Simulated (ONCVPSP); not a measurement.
# An ONCV potential for oxygen, from input to tests

Task: generate the file, and judge it by its errors in other configurations, its logarithmic derivatives, its ghosts and its cutoff.

The numbers are computed with ONCVPSP 4.0.1.1 (patched build) (PBEsol, scalar-relativistic, spin-unpolarised reference atom).

### 1 The design

The settings as typed:

| Quantity | Value |
| --- | --- |
| element | oxygen (O, Z = 8) |
| type | optimised norm-conserving Vanderbilt (ONCV) |
| frozen core | [He] |
| valence charge | 6 |
| reference configuration | 2s2 2p4 |
| partial waves | 2s: rc 0.65 bohr, ncon 4, nbas 8, qcut 10.7 1/bohr, 2 projectors, debl 2.2 Ha; 2p: rc 1.60 bohr, ncon 4, nbas 7, qcut 9.6 1/bohr, 2 projectors, debl 3.3 Ha; d scattering state at 0.09 Ha: rc 1.45 bohr, ncon 4, nbas 7, qcut 6 1/bohr, 2 projectors, debl 3.1 Ha |
| local potential | polynomial inside 0.45 bohr (lpopt 5, dvloc0 3 Ha) |
| core correction | polynomial model core, fcfact 0.25 |

The nodes and maxima of the atom's own shells, from an earlier all-electron run, set the scale for the radii.

All-electron outer shells of the reference configuration (PBEsol, scalar-relativistic, ld1.x):

```tsv
shell	level (eV)	outermost node (bohr)	outermost maximum (bohr)
1s	-512.77	–	0.13
2s	-23.81	0.28	0.87
2p	-8.97	–	0.82
```

### 2 The generation run

Input file O.dat:

```
# ATOM AND REFERENCE CONFIGURATION
# atsym  z   nc   nv     iexc    psfile
  O 8.00    1    2  -116133      upf
#
#   n    l    f
    1    0    2.00
    2    0    2.00
    2    1    4.00
#
# PSEUDOPOTENTIAL AND OPTIMIZATION
# lmax
    2
#
#   l,   rc,      ep,       ncon, nbas, qcut
    0    0.65    0.00    4    8   10.70
    1    1.60    0.00    4    7    9.60
    2    1.45    0.09    4    7    6.00
#
# LOCAL POTENTIAL
# lloc, lpopt,  rc(5),   dvloc0
    4    5    0.45    3.00
#
# VANDERBILT-KLEINMAN-BYLANDER PROJECTORs
# l, nproj, debl
    0    2    2.20
    1    2    3.30
    2    2    3.10
#
# MODEL CORE CHARGE
# icmod, fcfact, rcfact
    1    0.25    0.00
#
# LOG DERIVATIVE ANALYSIS
# epsh1, epsh2, depsh
   -2.00    5.00    0.02
#
# OUTPUT GRID
# rlmax, drl
    6.00    0.01
#
# TEST CONFIGURATIONS
# ncnf
    4
# nvcnf
#   n    l    f
    2
    2    0    2.00
    2    1    3.00
#
    2
    2    0    2.00
    2    1    2.00
#
    2
    2    0    2.00
    2    1    1.00
#
    2
    2    0    2.00
    2    1    0.00
#
```

Run with:

```console
$ oncvpsp.x < O.dat > O.out
```

The output, O.out (without the consistency checks and plot data):

```text
ONCVPSP  (Optimized Norm-Conservinng Vanderbilt PSeudopotential)
scalar-relativistic version 4.0.1.1, modified

#   n    l    f        energy (Ha)
    1    0    2.00    -1.8844056E+01
    2    0    2.00    -8.7494968E-01
    2    1    4.00    -3.2979645E-01

Reference configufation results
  iterations    23
  all-electron total energy (Ha)   -7.47488464D+01

Begin loop to  construct optimized pseudo wave functions
and semi-local pseudopoentials for all angular momenta

   Wellstate for l =  0  n =  3
     eigenvalue =   1.3251
     asymptotic potential =   1.8251
     half-point radius =  2.1928

Calculating optimized projector #   1

 for l=   0

    Fraction of norm inside rc  0.147262
    Optimizing pswf for qcut=  10.73 a_B^-1,  ecut=  57.58 Ha
    Residual kinetic energy error=  3.21D-04 Ha

    Energy error per electron        Cutoff
         Ha          eV             Ha
         0.01000     0.27211       28.73
         0.00100     0.02721       41.81
         0.00010     0.00272      328.05
         0.00001     0.00027      428.30

Calculating optimized projector #   2

 for l=   0

    Fraction of norm inside rc  0.053240
    Optimizing pswf for qcut=  10.73 a_B^-1,  ecut=  57.58 Ha
    Residual kinetic energy error=  1.85D-03 Ha

    Energy error per electron        Cutoff
         Ha          eV             Ha
         0.01000     0.27211       24.83
         0.00100     0.02721       81.02
         0.00010     0.00272      456.24
         0.00001     0.00027      557.45

   Wellstate for l =  1  n =  4
     eigenvalue =   2.9702
     asymptotic potential =   3.4702
     half-point radius =  2.8463

Calculating optimized projector #   1

 for l=   1

    Fraction of norm inside rc  0.748178
    Optimizing pswf for qcut=   9.61 a_B^-1,  ecut=  46.16 Ha
    Residual kinetic energy error=  6.54D-08 Ha

    Energy error per electron        Cutoff
         Ha          eV             Ha
         0.01000     0.27211       22.07
         0.00100     0.02721       28.77
         0.00010     0.00272       34.22
         0.00001     0.00027       38.66

Calculating optimized projector #   2

 for l=   1

    Fraction of norm inside rc  0.194132
    Optimizing pswf for qcut=   9.61 a_B^-1,  ecut=  46.16 Ha
    Residual kinetic energy error=  3.14D-06 Ha

    Energy error per electron        Cutoff
         Ha          eV             Ha
         0.01000     0.27211       25.86
         0.00100     0.02721       33.27
         0.00010     0.00272       39.18
         0.00001     0.00027       43.73

   Wellstate for l =  2  n =  3
     eigenvalue =   0.0900
     asymptotic potential =   0.5900
     half-point radius = 22.7556

   Wellstate for l =  2  n =  5
     eigenvalue =   3.1900
     asymptotic potential =   3.6900
     half-point radius =  3.6623

Calculating optimized projector #   1

 for l=   2

    Fraction of norm inside rc  0.000124
    Optimizing pswf for qcut=   6.00 a_B^-1,  ecut=  17.98 Ha
    Residual kinetic energy error=  1.40D-07 Ha

    Energy error per electron        Cutoff
         Ha          eV             Ha
         0.01000     0.27211        0.18
         0.00100     0.02721        0.42
         0.00010     0.00272        1.56
         0.00001     0.00027        5.69

Calculating optimized projector #   2

 for l=   2

    Fraction of norm inside rc  0.141372
    Optimizing pswf for qcut=   6.00 a_B^-1,  ecut=  17.98 Ha
    Residual kinetic energy error=  2.51D-03 Ha

    Energy error per electron        Cutoff
         Ha          eV             Ha
         0.01000     0.27211       13.69
         0.00100     0.02721       20.61
         0.00010     0.00272       41.49
         0.00001     0.00027       80.97

Construct Vanderbilt / Kleinmman-Bylander projectors

B matrix Hermiticity error, ll=   0
   1   2    1.1699E-04

  Orthonormal projector coefficients  1.6800E+02  1.1539E+01

B matrix Hermiticity error, ll=   1
   1   2   -1.1844E-04

  Orthonormal projector coefficients -5.5810E+00 -1.6814E+00

B matrix Hermiticity error, ll=   2
   1   2   -1.7574E-06

  Orthonormal projector coefficients -2.1815E+01 -3.2015E+00

Model core correction analysis
  based on d2Exc/dn_idn_j

d2excae - all-electron derivatives

   -4.949631D-02   -4.123348D-02
   -4.162341D-02   -3.837971D-02

d2excps - pseudofunction derivatives with no core correction

   -4.875967D-02   -4.353063D-02
   -4.391957D-02   -3.958098D-02

rms 2nd derivative error    1.770235E-03

Polynomial model core charge

d2excps - pseudofunction derivatives with core correction

   -4.808294D-02   -4.288725D-02
   -4.327629D-02   -3.896815D-02

rms 2nd derivative error    1.397395E-03

Pseudoatom total energy  -15.633549

Diagnostic tests using Vanderbilt-Kleinman-Bylander pseudopotentials
  1 or more projectors used as specified by nproj input data

   l    rcore       rmatch      e in        delta e   norm test  slope test

   0   0.6518857   0.6716784  -0.8749497  -0.0000004   1.0000540   1.0000327
   0   0.6518857   0.6716784   1.3250503   0.0001020   1.0002944   1.0002944

   1   1.6086685   1.6575111  -0.3297964  -0.0000020   1.0000284   1.0000365
   1   1.6086685   1.6575111   2.9702035   0.0000427   1.0000779   1.0000779

   2   1.4531180   1.4972378   0.0900000   0.0000019   1.0001526   1.0001526
   2   1.4531180   1.4972378   3.1900000   0.0000556   0.9996141   0.9996141

 Testing for bound ghosts
   n   l    E NL Schr. Eq   E Basis Diag.   E Cutoff

   1   0       -0.874950       -0.605460    611.06

   2   1       -0.329798       -0.327622     85.83

 Testing for highly-localized positive-energy ghosts
       l    <radius>/rc     E Basis Diag.   E Cutoff

       0        0.962278       18.121751    611.06  WARNING - GHOST(+)

       0        0.933295      585.146711    611.06  WARNING - GHOST(+)

       2        0.397890        1.461413    120.41  WARNING - GHOST(+)

Test configuration 0

   n   l     f        eae           eps        diff
   1   0  2.0000  -18.84405558
   2   0  2.0000   -0.87494968   -0.87495006   -3.83D-07
   2   1  4.0000   -0.32979645   -0.32979842   -1.98D-06

    Total energies and differences
      AE_ref= -7.47488464D+01  AE_tst= -7.47488464D+01  dif=  0.00D+00
      PS_ref= -1.56335490D+01  PS_tst= -1.56335490D+01  dif=  1.95D-14
      PSP excitation error= -1.95D-14

Test configuration 1

   n   l     f        eae           eps        diff
   1   0  2.0000  -19.53636641
   2   0  2.0000   -1.45099116   -1.45066843    3.23D-04
   2   1  3.0000   -0.89529505   -0.89237020    2.92D-03

    Total energies and differences
      AE_ref= -7.47488464D+01  AE_tst= -7.41476423D+01  dif=  6.01D-01
      PS_ref= -1.56335490D+01  PS_tst= -1.50333682D+01  dif=  6.00D-01
      PSP excitation error=  1.02D-03

Test configuration 2

   n   l     f        eae           eps        diff
   1   0  2.0000  -20.42356599
   2   0  2.0000   -2.13629191   -2.13208067    4.21D-03
   2   1  2.0000   -1.58428943   -1.57104576    1.32D-02

    Total energies and differences
      AE_ref= -7.47488464D+01  AE_tst= -7.29173588D+01  dif=  1.83D+00
      PS_ref= -1.56335490D+01  PS_tst= -1.38102899D+01  dif=  1.82D+00
      PSP excitation error=  8.23D-03

Test configuration 3

   n   l     f        eae           eps        diff
   1   0  2.0000  -21.48996181
   2   0  2.0000   -2.91170515   -2.89640897    1.53D-02
   2   1  1.0000   -2.37983204   -2.34329534    3.65D-02

    Total energies and differences
      AE_ref= -7.47488464D+01  AE_tst= -7.09436692D+01  dif=  3.81D+00
      PS_ref= -1.56335490D+01  PS_tst= -1.18600969D+01  dif=  3.77D+00
      PSP excitation error=  3.17D-02

Test configuration 4

   n   l     f        eae           eps        diff
   1   0  2.0000  -22.72444257
   2   0  2.0000   -3.76251126   -3.72424349    3.83D-02

    Total energies and differences
      AE_ref= -7.47488464D+01  AE_tst= -6.81270259D+01  dif=  6.62D+00
      PS_ref= -1.56335490D+01  PS_tst= -9.09937745D+00  dif=  6.53D+00
      PSP excitation error=  8.76D-02
```

Run time: 4.6 s. Hardware: 1 thread of Neoverse-N1, shared host.

Partial waves on a coarse radial grid (AE all-electron, PS pseudo):

```tsv
r (bohr)	2s AE	2s PS	2p AE	2p PS
0.080	-0.4071	0.0614	0.0712	0.0275
0.160	-0.3497	0.1375	0.2130	0.1059
0.240	-0.1214	0.2334	0.3657	0.2238
0.320	0.1444	0.3530	0.5034	0.3649
0.400	0.3889	0.4880	0.6171	0.5110
0.480	0.5902	0.6215	0.7053	0.6455
0.560	0.7431	0.7465	0.7694	0.7557
0.640	0.8500	0.8500	0.8117	0.8346
0.720	0.9172	0.9172	0.8357	0.8810
0.800	0.9518	0.9518	0.8447	0.8982
0.880	0.9607	0.9607	0.8421	0.8925
0.960	0.9501	0.9501	0.8303	0.8710
1.040	0.9252	0.9251	0.8118	0.8406
1.120	0.8901	0.8900	0.7884	0.8061
1.200	0.8481	0.8481	0.7616	0.7709
1.280	0.8020	0.8020	0.7324	0.7365
1.360	0.7536	0.7536	0.7018	0.7031
1.440	0.7045	0.7044	0.6704	0.6707
1.520	0.6557	0.6556	0.6389	0.6389
1.600	0.6080	0.6080	0.6076	0.6076
1.680	0.5621	0.5620	0.5768	0.5768
1.760	0.5182	0.5182	0.5467	0.5467
1.840	0.4766	0.4766	0.5175	0.5175
1.920	0.4375	0.4375	0.4893	0.4893
2.000	0.4009	0.4009	0.4622	0.4622
2.080	0.3667	0.3667	0.4362	0.4362
```

Densities times 4π (e/bohr³); a dash where the program caps the true core:

```tsv
r (bohr)	pseudo valence	true core	model core
0.080	1.65	–	56.7
0.240	5.369	–	37.27
0.400	9.504	8.427	8.215
0.560	10.84	0.8371	0.8371
0.720	9.235	0.08716	0.08716
0.880	6.498	0.009364	0.009364
1.040	4.196	0.001034	0.001034
1.200	2.651	0.0001167	0.0001167
1.360	1.683	1.332e-05	1.332e-05
1.520	1.079	1.596e-06	1.596e-06
1.680	0.6954	2e-07	2e-07
1.840	0.4506	0	0
2.000	0.294	0	0
```

### 3 The configuration tests of the same run

The tests as a table, with energies relative to 2s2 2p4.

```tsv
valence configuration	charge	ΔE all-electron (eV)	error AE − PS (meV)
2s2 2p3	+1	16.360	+28
2s2 2p2	+2	49.837	+224
2s2 2p1	+3	103.543	+863
2s2 2p0	+4	180.188	+2384
```

### 4 Scattering by logarithmic derivatives

Taken from the files of the generation run. The phase is arctan(r·R′/R) of the radial function R, unwrapped, with energies in Ha. A pole is an energy at which the radial function vanishes at the test radius. The pseudo phase is shifted by a multiple of π to meet the all-electron one at the reference energy. Levels narrower than the energy grid can be missing from the poles. The last column is the largest difference on the grid between −0.5 and +0.5 Ha.

| channel | radius (bohr) | reference (Ha) | poles AE | poles PS | window around the reference with phases within 0.05 rad (Ha) | largest difference near zero (rad) |
| --- | --- | --- | --- | --- | --- | --- |
| s | 0.66 | -0.87 | none | none | the whole range | 0.000 |
| p | 1.63 | -0.33 | 0.27 | 0.27 | the whole range | 0.000 |
| d | 1.47 | 0.09 | none | 1.47 | below 1.4 | 0.000 |

Phases (rad) along the scan:

```tsv
E (Ha)	p AE	p PS	s AE	s PS
-1.98	1.060	1.059	0.007	0.007
-1.62	0.940	0.939	-0.083	-0.083
-1.26	0.708	0.707	-0.174	-0.174
-0.90	0.160	0.159	-0.264	-0.264
-0.54	-0.754	-0.754	-0.352	-0.352
-0.18	-1.284	-1.284	-0.437	-0.437
0.18	-1.528	-1.528	-0.518	-0.518
0.54	-1.681	-1.681	-0.595	-0.595
0.90	-1.814	-1.815	-0.666	-0.666
1.26	-1.968	-1.968	-0.732	-0.732
1.62	-2.196	-2.198	-0.793	-0.793
1.98	-2.612	-2.614	-0.849	-0.849
2.34	-3.290	-3.291	-0.900	-0.900
2.70	-3.869	-3.869	-0.947	-0.947
3.06	-4.178	-4.178	-0.990	-0.990
3.42	-4.344	-4.344	-1.030	-1.030
3.78	-4.446	-4.446	-1.066	-1.066
4.14	-4.516	-4.516	-1.099	-1.100
4.50	-4.567	-4.568	-1.130	-1.131
4.86	-4.607	-4.609	-1.159	-1.160
```

### 5 Plane-wave cutoff and ghosts

Read off the output, the cutoffs (Ha) at which the residual kinetic energy of the hardest occupied pseudo-wave falls to 1 and 0.1 mHa per electron: 42 Ha and 328 Ha.

The program's own ghost test: no bound ghost flagged; GHOST(+) flagged for s at 493.1 eV, s at 15922.7 eV, d at 39.8 eV.

Cutoff (Ha) at which the first wave of each channel reaches a given error (Ha per electron):

```tsv
error	s	p	d
1.0e-02	28.7	22.1	0.2
3.2e-03	35.2	25.6	0.3
1.0e-03	41.8	28.8	0.4
3.2e-04	64.5	31.7	0.7
1.0e-04	328.0	34.2	1.6
3.2e-05	392.1	36.8	3.2
1.0e-05	428.3	38.7	5.7
```

### 6 Summary of results

| quantity | value |
| --- | --- |
| cutoffs for 1 and 0.1 mHa per electron, occupied waves | 42 Ha and 328 Ha |
| bound ghosts | none found |
| GHOST(+) flags | s at 493 eV, d at 40 eV (1 near or above the test basis's cutoff) |
| largest test error (AE − PS) | +2384 meV, for 2s2 2p0 |
| largest phase difference near zero energy, channels read | 0.000 rad |
| rms error of d²Exc/dn², without and with the model core | 1.77 and 1.40 mHa |

**Reading.** The worst unpolarised test, 2s2 2p0, is off by 2384 meV on 180.2 eV; by total energies transferability rates as poor. That test lies far up in energy; among those under 40 eV, nearer to bonding, the largest error is 28 meV. By its cutoff, 42 Ha for the looser tolerance, it is hard. The tighter tolerance needs 328 Ha, and converged work needs a cutoff nearer that. At the looser tolerance the 2s wave is the slowest; 2p needs 29 Ha. It is free of bound ghosts as far as tested. Near zero energy the phases of the channels with partial waves agree within 0.001 rad. The program also flags highly localised states, GHOST(+) (s, d).
